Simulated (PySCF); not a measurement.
# C3H8GaN: core binding energies at several levels of theory

Aim: compute the core binding energies of C3H8GaN (`CCC#[N+][GaH3-]`) at several levels, and see how far they spread and what each costs.

Computed with PySCF 2.14.0, with density-fitted response routines of our own, on a single molecule in the gas phase. Atoms count from 0, in the outputs and in this text.

## (1) Starting geometry

13 atoms, charge 0, multiplicity 1; geometry from: UFF. The atoms were then displaced at random by about 0.03 Å, so the start is not that level's minimum.

Bonds of the start (Å): C0–C1 1.59, C1–C2 1.51, C2–N3 1.01, N3–Ga4 1.97, C0–H5 1.03, C0–H6 1.06, C0–H7 1.19, C1–H8 1.16, C1–H9 1.14, Ga4–H10 1.66, Ga4–H11 1.57, Ga4–H12 1.63.

## (2) Optimising the geometry at PBE0-D3(BJ)/def2-SVP

Job settings and geometry (Å):

```
{"job": {"xc": "PBE0", "basis": "def2-SVP", "d3": "d3bj", "grid": 1, "shake": 0.03, "kind": "geom"}, "charge": 0, "multiplicity": 1}
C      2.288570    -0.725300     0.013490
C      1.302200    -0.018730     1.034600
C     -0.095160     0.160270     0.478510
N     -1.002850     0.309780     0.070030
Ga    -2.834630     0.501350    -0.637180
H      3.234950    -0.756820     0.416740
H      1.867840    -1.655840    -0.284570
H      2.340000     0.008780    -0.919630
H      1.719820     1.003980     1.385780
H      1.264300    -0.656020     1.974780
H     -3.740650     1.360130     0.463310
H     -3.480890    -0.921180    -0.814350
H     -2.832890     1.337470    -2.037890
```

The run is started by

```bash
$ OMP_NUM_THREADS=1 python probes_run.py task.json out
```

This one command runs all jobs of the session in turn.

Output:

```text
step   0  E = -2097.77550357  max force = 0.576937
step   1  E = -2097.86717760  max force = 0.120476
step   2  E = -2097.87543519  max force = 0.035351
step   3  E = -2097.87642143  max force = 0.003766
step   4  E = -2097.87654038  max force = 0.004445
step   5  E = -2097.87656827  max force = 0.003807
step   6  E = -2097.87658101  max force = 0.001395
step   7  E = -2097.87658452  max force = 0.000366
optimisation converged
```

Run time: 54 s. Hardware: 1 thread of Arm Neoverse V1, shared host; peak memory 0.53 GiB.

Along the way:

```csv
step,energy from step 0 (eV),largest force component (eV/Å)
0,0.0000,29.6673
1,-2.4946,6.1951
2,-2.7193,1.8178
3,-2.7461,0.1937
4,-2.7494,0.2286
5,-2.7501,0.1958
6,-2.7505,0.0717
7,-2.7506,0.0188
```

Close pairs (by a distance rule), those that changed most:

```
   bond  before (Å)  after (Å)  change (Å)
 N3–Ga4       1.973      2.138      +0.165
  C2–N3       1.007      1.152      +0.146
  C0–H7       1.188      1.099      -0.090
Ga4–H10       1.664      1.580      -0.084
  C0–H5       1.029      1.098      +0.069
  C1–C2       1.515      1.454      -0.060
  C0–C1       1.586      1.528      -0.058
  C1–H8       1.159      1.102      -0.057
```

The final coordinates are the input of the step that follows.

| at the end point | value |
| --- | --- |
| point group (found at 0.08 Å tolerance) | C1 |
| rotational constants (GHz, main isotopes) | 16.376, 0.846, 0.823 |
| dipole moment (D) | 7.86 |

## (3) Core holes by ΔSCF: SCAN, X2C

Job settings and geometry (Å):

```
{"job": {"kind": "xps"}, "charge": 0, "multiplicity": 1}
C      2.262296    -0.653202     0.002170
C      1.320436    -0.011586     1.019670
C     -0.026823     0.174771     0.505344
N     -1.087934     0.313600     0.078342
Ga    -3.071323     0.538033    -0.687500
H      3.260175    -0.765557     0.447474
H      1.903318    -1.647033    -0.299080
H      2.355003    -0.032322    -0.899712
H      1.688672     0.977165     1.338762
H      1.239326    -0.625278     1.931793
H     -3.679679     1.346839     0.525389
H     -3.422992    -0.997187    -0.813023
H     -2.709867     1.329627    -2.006010
```

With the program's defaults for keys left out, this is: delta-SCF UKS SCAN, pcX-2 on the ionised atom, pcseg-1 elsewhere, spin-free X2C.

Output:

```text
ground state, core basis on atom 0 (C), 154 functions
  cycle   1  E = -2113.46884763  |g| = 4.42e-01
  cycle   2  E = -2113.34458879  |g| = 8.70e-01
  cycle   3  E = -2113.50477275  |g| = 2.61e-01
  cycle   4  E = -2113.52037942  |g| = 5.51e-02
  cycle   5  E = -2113.52113462  |g| = 8.99e-03
  cycle   6  E = -2113.52115645  |g| = 2.94e-03
  cycle   7  E = -2113.52115964  |g| = 8.70e-04
  cycle   8  E = -2113.52115652  |g| = 2.52e-04
  E(ground) = -2113.78528298 Eh
hole in C 1s of atom 0
  cycle   1  E = -2102.23106907  |g| = 1.50e+00
  cycle   2  E = -2096.39063213  |g| = 2.79e+00
  cycle   3  E = -2102.35289331  |g| = 8.00e-01
  cycle   4  E = -2102.42560194  |g| = 8.77e-01
  cycle   5  E = -2102.77308329  |g| = 1.83e-01
  cycle   6  E = -2102.78566632  |g| = 8.68e-02
  cycle   7  E = -2102.78914881  |g| = 1.12e-02
  cycle   8  E = -2102.78920924  |g| = 4.41e-03
  cycle   9  E = -2102.78921956  |g| = 1.63e-03
  cycle  10  E = -2102.78922279  |g| = 6.14e-04
  cycle  11  E = -2102.78922332  |g| = 3.66e-04
  E(ion) = -2103.05253972 Eh   <S^2> = 0.7680   hole on atom = 1.000   binding energy = 292.053 eV
ground state, core basis on atom 1 (C), 154 functions
  cycle   1  E = -2113.52247535  |g| = 5.85e-02
  cycle   2  E = -2113.52240791  |g| = 2.53e-02
  cycle   3  E = -2113.52234352  |g| = 3.06e-02
  cycle   4  E = -2113.52251201  |g| = 1.49e-02
  cycle   5  E = -2113.52256494  |g| = 3.89e-04
  cycle   6  E = -2113.52256222  |g| = 1.01e-04
  E(ground) = -2113.78680370 Eh
hole in C 1s of atom 1
  cycle   1  E = -2102.18908441  |g| = 1.51e+00
  cycle   2  E = -2095.71052921  |g| = 3.16e+00
  cycle   3  E = -2102.20203444  |g| = 9.26e-01
  cycle   4  E = -2102.41527518  |g| = 8.46e-01
  cycle   5  E = -2102.64508846  |g| = 3.44e-01
  cycle   6  E = -2102.73938845  |g| = 1.22e-01
  cycle   7  E = -2102.74871623  |g| = 2.66e-02
  cycle   8  E = -2102.74911165  |g| = 6.81e-03
  cycle   9  E = -2102.74913927  |g| = 3.07e-03
  cycle  10  E = -2102.74915252  |g| = 1.68e-03
  cycle  11  E = -2102.74915934  |g| = 1.12e-03
  cycle  12  E = -2102.74916326  |g| = 5.88e-04
  cycle  13  E = -2102.74916296  |g| = 2.88e-04
  E(ion) = -2103.01265616 Eh   <S^2> = 0.7706   hole on atom = 1.000   binding energy = 293.179 eV
ground state, core basis on atom 2 (C), 154 functions
  cycle   1  E = -2113.52574611  |g| = 5.98e-02
  cycle   2  E = -2113.52544724  |g| = 4.27e-02
  cycle   3  E = -2113.52506522  |g| = 5.93e-02
  cycle   4  E = -2113.52582867  |g| = 1.02e-02
  cycle   5  E = -2113.52585531  |g| = 3.54e-04
  cycle   6  E = -2113.52585377  |g| = 8.26e-05
  E(ground) = -2113.79224515 Eh
hole in C 1s of atom 2
  cycle   1  E = -2102.18751063  |g| = 1.50e+00
  cycle   2  E = -2097.61470518  |g| = 2.68e+00
  cycle   3  E = -2102.22370497  |g| = 9.06e-01
  cycle   4  E = -2102.41065284  |g| = 8.70e-01
  cycle   5  E = -2102.60046991  |g| = 4.75e-01
  cycle   6  E = -2102.74632747  |g| = 1.10e-01
  cycle   7  E = -2102.74414463  |g| = 1.19e-01
  cycle   8  E = -2102.75791982  |g| = 1.89e-02
  cycle   9  E = -2102.75820151  |g| = 5.67e-03
  cycle  10  E = -2102.75823978  |g| = 5.25e-03
  cycle  11  E = -2102.75828499  |g| = 2.05e-03
  cycle  12  E = -2102.75829114  |g| = 6.59e-04
  cycle  13  E = -2102.75829124  |g| = 4.57e-04
  E(ion) = -2103.02286588 Eh   <S^2> = 0.8618   hole on atom = 1.000   binding energy = 293.050 eV
ground state, core basis on atom 3 (N), 154 functions
  cycle   1  E = -2113.53633713  |g| = 7.42e-02
  cycle   2  E = -2113.53586009  |g| = 5.22e-02
  cycle   3  E = -2113.53507907  |g| = 7.94e-02
  cycle   4  E = -2113.53642285  |g| = 7.70e-03
  cycle   5  E = -2113.53643797  |g| = 6.47e-04
  cycle   6  E = -2113.53643787  |g| = 1.53e-04
  E(ground) = -2113.79911413 Eh
hole in N 1s of atom 3
  cycle   1  E = -2097.89253864  |g| = 1.86e+00
  cycle   2  E = -2093.52144179  |g| = 2.64e+00
  cycle   3  E = -2097.81837073  |g| = 1.07e+00
  cycle   4  E = -2098.47195891  |g| = 5.69e-01
  cycle   5  E = -2098.57919921  |g| = 2.68e-01
  cycle   6  E = -2098.55684679  |g| = 2.26e-01
  cycle   7  E = -2098.60813140  |g| = 2.27e-02
  cycle   8  E = -2098.60868491  |g| = 9.91e-03
  cycle   9  E = -2098.60882884  |g| = 6.32e-03
  cycle  10  E = -2098.60891360  |g| = 4.12e-03
  cycle  11  E = -2098.60895647  |g| = 2.23e-03
  cycle  12  E = -2098.60896538  |g| = 9.37e-04
  cycle  13  E = -2098.60896656  |g| = 4.92e-04
  E(ion) = -2098.87136928 Eh   <S^2> = 0.8119   hole on atom = 1.000   binding energy = 406.205 eV
```

It took 29 s on 1 thread of Arm Neoverse V1, shared host; peak memory 0.53 GiB.

Binding energies by hole, beside the orbital energy of the ground state; the difference holds orbital relaxation and, for a density functional, its self-interaction error:

```csv
hole,stands for,environment,ΔSCF (eV),−ε (eV),⟨S²⟩
C1s on C0,C0,methyl carbon,292.05,274.9,0.768
C1s on C1,C1,sp3 CH2 α to a nitrile,293.18,276.1,0.771
C1s on C2,C2,nitrilium-type carbon,293.05 (doubtful),276.2,0.862
N1s on N3,N3,donor nitrogen of a Lewis adduct,406.20,387.5,0.812
```

Doubtful: the ion did not converge, its hole moved, or its ⟨S²⟩ is well above 0.75.

## (4) X-ray photoelectron lines: B3LYP, X2C

Same as in step 3 but for these lines:

```diff
@@ -1,2 +1,2 @@
-{"job": {"kind": "xps"}, "charge": 0, "multiplicity": 1}
+{"job": {"kind": "xps", "xc": "B3LYP"}, "charge": 0, "multiplicity": 1}
 C      2.262296    -0.653202     0.002170
```

Method: delta-SCF UKS B3LYP, pcX-2 on the ionised atom, pcseg-1 elsewhere, spin-free X2C.

Output:

```text
ground state, core basis on atom 0 (C), 154 functions
  cycle   1  E = -2113.70715378  |g| = 4.15e-01
  cycle   2  E = -2113.59229902  |g| = 8.58e-01
  cycle   3  E = -2113.74872411  |g| = 1.50e-01
  cycle   4  E = -2113.75356536  |g| = 4.61e-02
  cycle   5  E = -2113.75407608  |g| = 5.30e-03
  cycle   6  E = -2113.75408004  |g| = 1.12e-03
  cycle   7  E = -2113.75408097  |g| = 1.76e-04
  E(ground) = -2113.75719007 Eh
hole in C 1s of atom 0
  cycle   1  E = -2102.46746755  |g| = 1.51e+00
  cycle   2  E = -2096.93960356  |g| = 2.78e+00
  cycle   3  E = -2102.69052265  |g| = 6.96e-01
  cycle   4  E = -2102.77239069  |g| = 7.44e-01
  cycle   5  E = -2103.00625494  |g| = 1.50e-01
  cycle   6  E = -2103.01481232  |g| = 6.87e-02
  cycle   7  E = -2103.01686285  |g| = 1.08e-02
  cycle   8  E = -2103.01691800  |g| = 2.68e-03
  cycle   9  E = -2103.01692267  |g| = 8.48e-04
  cycle  10  E = -2103.01692247  |g| = 3.82e-04
  E(ion) = -2103.02006256 Eh   <S^2> = 0.7598   hole on atom = 1.000   binding energy = 292.172 eV
ground state, core basis on atom 1 (C), 154 functions
  cycle   1  E = -2113.75471310  |g| = 4.24e-02
  cycle   2  E = -2113.75466038  |g| = 2.10e-02
  cycle   3  E = -2113.75457734  |g| = 2.88e-02
  cycle   4  E = -2113.75474909  |g| = 6.81e-03
  cycle   5  E = -2113.75475978  |g| = 2.48e-04
  E(ground) = -2113.75793987 Eh
hole in C 1s of atom 1
  cycle   1  E = -2102.42541698  |g| = 1.51e+00
  cycle   2  E = -2096.28745638  |g| = 3.09e+00
  cycle   3  E = -2102.53643745  |g| = 8.43e-01
  cycle   4  E = -2102.74195665  |g| = 7.35e-01
  cycle   5  E = -2102.96433018  |g| = 1.33e-01
  cycle   6  E = -2102.97431410  |g| = 7.42e-02
  cycle   7  E = -2102.97704146  |g| = 1.05e-02
  cycle   8  E = -2102.97709612  |g| = 2.60e-03
  cycle   9  E = -2102.97710026  |g| = 9.10e-04
  cycle  10  E = -2102.97710033  |g| = 3.96e-04
  E(ion) = -2102.98030238 Eh   <S^2> = 0.7593   hole on atom = 1.000   binding energy = 293.274 eV
ground state, core basis on atom 2 (C), 154 functions
  cycle   1  E = -2113.75922205  |g| = 4.63e-02
  cycle   2  E = -2113.75904993  |g| = 3.62e-02
  cycle   3  E = -2113.75908207  |g| = 3.43e-02
  cycle   4  E = -2113.75931088  |g| = 8.20e-03
  cycle   5  E = -2113.75933025  |g| = 4.89e-04
  E(ground) = -2113.76255093 Eh
hole in C 1s of atom 2
  cycle   1  E = -2102.42079309  |g| = 1.51e+00
  cycle   2  E = -2098.00943697  |g| = 2.67e+00
  cycle   3  E = -2102.54126738  |g| = 8.30e-01
  cycle   4  E = -2102.73027654  |g| = 7.55e-01
  cycle   5  E = -2102.94395897  |g| = 2.53e-01
  cycle   6  E = -2102.97684584  |g| = 4.60e-02
  cycle   7  E = -2102.97764876  |g| = 2.04e-02
  cycle   8  E = -2102.97792782  |g| = 4.51e-03
  cycle   9  E = -2102.97796855  |g| = 2.80e-03
  cycle  10  E = -2102.97800244  |g| = 1.67e-03
  cycle  11  E = -2102.97800709  |g| = 6.30e-04
  cycle  12  E = -2102.97800816  |g| = 1.23e-04
  E(ion) = -2102.98123246 Eh   <S^2> = 0.8066   hole on atom = 1.000   binding energy = 293.375 eV
ground state, core basis on atom 3 (N), 154 functions
  cycle   1  E = -2113.76688236  |g| = 6.06e-02
  cycle   2  E = -2113.76564440  |g| = 8.38e-02
  cycle   3  E = -2113.76682289  |g| = 3.68e-02
  cycle   4  E = -2113.76710470  |g| = 1.42e-03
  cycle   5  E = -2113.76710433  |g| = 2.02e-04
  E(ground) = -2113.77041049 Eh
hole in N 1s of atom 3
  cycle   1  E = -2098.13079813  |g| = 1.86e+00
  cycle   2  E = -2093.97407571  |g| = 2.68e+00
  cycle   3  E = -2098.22245624  |g| = 9.50e-01
  cycle   4  E = -2098.72020090  |g| = 5.41e-01
  cycle   5  E = -2098.81988245  |g| = 1.92e-01
  cycle   6  E = -2098.83221279  |g| = 5.32e-02
  cycle   7  E = -2098.83496656  |g| = 5.85e-03
  cycle   8  E = -2098.83499841  |g| = 3.69e-03
  cycle   9  E = -2098.83501183  |g| = 1.75e-03
  cycle  10  E = -2098.83501716  |g| = 9.94e-04
  cycle  11  E = -2098.83501913  |g| = 3.65e-04
  E(ion) = -2098.83839750 Eh   <S^2> = 0.7708   hole on atom = 1.000   binding energy = 406.321 eV
```

Wall time 38 s (1 thread of Arm Neoverse V1, shared host); peak memory 0.62 GiB.

Binding energies by hole, beside the orbital energy of the ground state; the difference holds orbital relaxation and, for a density functional, its self-interaction error:

```csv
hole,stands for,environment,ΔSCF (eV),−ε (eV),⟨S²⟩
C1s on C0,C0,methyl carbon,292.17,278.2,0.760
C1s on C1,C1,sp3 CH2 α to a nitrile,293.27,279.4,0.759
C1s on C2,C2,nitrilium-type carbon,293.37,279.6,0.807
N1s on N3,N3,donor nitrogen of a Lewis adduct,406.32,391.3,0.771
```

## (5) X-ray photoelectron lines: PBE0, X2C

Same as in step 4 but for these lines:

```diff
@@ -1,2 +1,2 @@
-{"job": {"kind": "xps", "xc": "B3LYP"}, "charge": 0, "multiplicity": 1}
+{"job": {"kind": "xps", "xc": "PBE0"}, "charge": 0, "multiplicity": 1}
 C      2.262296    -0.653202     0.002170
```

Method: delta-SCF UKS PBE0, pcX-2 on the ionised atom, pcseg-1 elsewhere, spin-free X2C.

Output:

```text
ground state, core basis on atom 0 (C), 154 functions
  cycle   1  E = -2113.17530953  |g| = 3.76e-01
  cycle   2  E = -2113.09268617  |g| = 7.50e-01
  cycle   3  E = -2113.21219160  |g| = 1.11e-01
  cycle   4  E = -2113.21477326  |g| = 4.02e-02
  cycle   5  E = -2113.21516189  |g| = 3.98e-03
  cycle   6  E = -2113.21516485  |g| = 8.31e-04
  cycle   7  E = -2113.21516423  |g| = 1.61e-04
  E(ground) = -2113.21822021 Eh
hole in C 1s of atom 0
  cycle   1  E = -2101.95008942  |g| = 1.51e+00
  cycle   2  E = -2098.80571297  |g| = 2.44e+00
  cycle   3  E = -2102.25564671  |g| = 6.17e-01
  cycle   4  E = -2102.32550917  |g| = 6.29e-01
  cycle   5  E = -2102.49007680  |g| = 1.33e-01
  cycle   6  E = -2102.49719782  |g| = 5.29e-02
  cycle   7  E = -2102.49842605  |g| = 8.42e-03
  cycle   8  E = -2102.49847192  |g| = 2.64e-03
  cycle   9  E = -2102.49847667  |g| = 1.26e-03
  cycle  10  E = -2102.49847898  |g| = 4.69e-04
  E(ion) = -2102.50156612 Eh   <S^2> = 0.7628   hole on atom = 1.000   binding energy = 291.615 eV
ground state, core basis on atom 1 (C), 154 functions
  cycle   1  E = -2113.21661157  |g| = 5.84e-02
  cycle   2  E = -2113.21657281  |g| = 1.99e-02
  cycle   3  E = -2113.21644258  |g| = 3.16e-02
  cycle   4  E = -2113.21665242  |g| = 6.04e-03
  cycle   5  E = -2113.21666170  |g| = 1.89e-04
  E(ground) = -2113.21977612 Eh
hole in C 1s of atom 1
  cycle   1  E = -2101.90791768  |g| = 1.51e+00
  cycle   2  E = -2096.38035294  |g| = 3.01e+00
  cycle   3  E = -2102.07425028  |g| = 7.88e-01
  cycle   4  E = -2102.26235142  |g| = 6.74e-01
  cycle   5  E = -2102.44875137  |g| = 1.16e-01
  cycle   6  E = -2102.45616468  |g| = 6.09e-02
  cycle   7  E = -2102.45795021  |g| = 8.46e-03
  cycle   8  E = -2102.45799171  |g| = 2.31e-03
  cycle   9  E = -2102.45799427  |g| = 9.92e-04
  cycle  10  E = -2102.45799841  |g| = 4.65e-04
  E(ion) = -2102.46112986 Eh   <S^2> = 0.7622   hole on atom = 1.000   binding energy = 292.758 eV
ground state, core basis on atom 2 (C), 154 functions
  cycle   1  E = -2113.22089192  |g| = 6.17e-02
  cycle   2  E = -2113.22080629  |g| = 3.02e-02
  cycle   3  E = -2113.22071572  |g| = 3.67e-02
  cycle   4  E = -2113.22098134  |g| = 9.00e-03
  cycle   5  E = -2113.22100015  |g| = 3.49e-04
  E(ground) = -2113.22415360 Eh
hole in C 1s of atom 2
  cycle   1  E = -2101.90248333  |g| = 1.51e+00
  cycle   2  E = -2097.70044944  |g| = 2.59e+00
  cycle   3  E = -2102.05397485  |g| = 7.93e-01
  cycle   4  E = -2102.25869679  |g| = 6.73e-01
  cycle   5  E = -2102.43627927  |g| = 2.23e-01
  cycle   6  E = -2102.45708400  |g| = 4.87e-02
  cycle   7  E = -2102.45833667  |g| = 1.64e-02
  cycle   8  E = -2102.45858237  |g| = 6.13e-03
  cycle   9  E = -2102.45865815  |g| = 3.71e-03
  cycle  10  E = -2102.45872398  |g| = 1.94e-03
  cycle  11  E = -2102.45873157  |g| = 8.31e-04
  cycle  12  E = -2102.45873424  |g| = 2.62e-04
  E(ion) = -2102.46188823 Eh   <S^2> = 0.8262   hole on atom = 1.000   binding energy = 292.856 eV
ground state, core basis on atom 3 (N), 154 functions
  cycle   1  E = -2113.22828519  |g| = 7.86e-02
  cycle   2  E = -2113.22716155  |g| = 8.06e-02
  cycle   3  E = -2113.22790217  |g| = 5.49e-02
  cycle   4  E = -2113.22853137  |g| = 8.93e-04
  cycle   5  E = -2113.22853129  |g| = 2.56e-04
  E(ground) = -2113.23175461 Eh
hole in N 1s of atom 3
  cycle   1  E = -2097.60788097  |g| = 1.86e+00
  cycle   2  E = -2093.88870759  |g| = 2.62e+00
  cycle   3  E = -2097.79297292  |g| = 8.81e-01
  cycle   4  E = -2098.21048285  |g| = 5.16e-01
  cycle   5  E = -2098.30363932  |g| = 1.57e-01
  cycle   6  E = -2098.31281467  |g| = 2.91e-02
  cycle   7  E = -2098.31356885  |g| = 6.02e-03
  cycle   8  E = -2098.31361291  |g| = 3.84e-03
  cycle   9  E = -2098.31363580  |g| = 1.98e-03
  cycle  10  E = -2098.31364930  |g| = 9.59e-04
  cycle  11  E = -2098.31365226  |g| = 4.13e-04
  E(ion) = -2098.31694728 Eh   <S^2> = 0.7789   hole on atom = 1.000   binding energy = 405.853 eV
```

It took 37 s on 1 thread of Arm Neoverse V1, shared host; peak memory 0.61 GiB.

Binding energies by hole, beside the orbital energy of the ground state; the difference holds orbital relaxation and, for a density functional, its self-interaction error:

```
     hole  stands for                       environment  ΔSCF (eV)  −ε (eV)   ⟨S²⟩
C1s on C0          C0                     methyl carbon     291.62    279.6  0.763
C1s on C1          C1            sp3 CH2 α to a nitrile     292.76    280.8  0.762
C1s on C2          C2             nitrilium-type carbon     292.86    281.0  0.826
N1s on N3          N3  donor nitrogen of a Lewis adduct     405.85    393.2  0.779
```

[end of part 1 of 3]
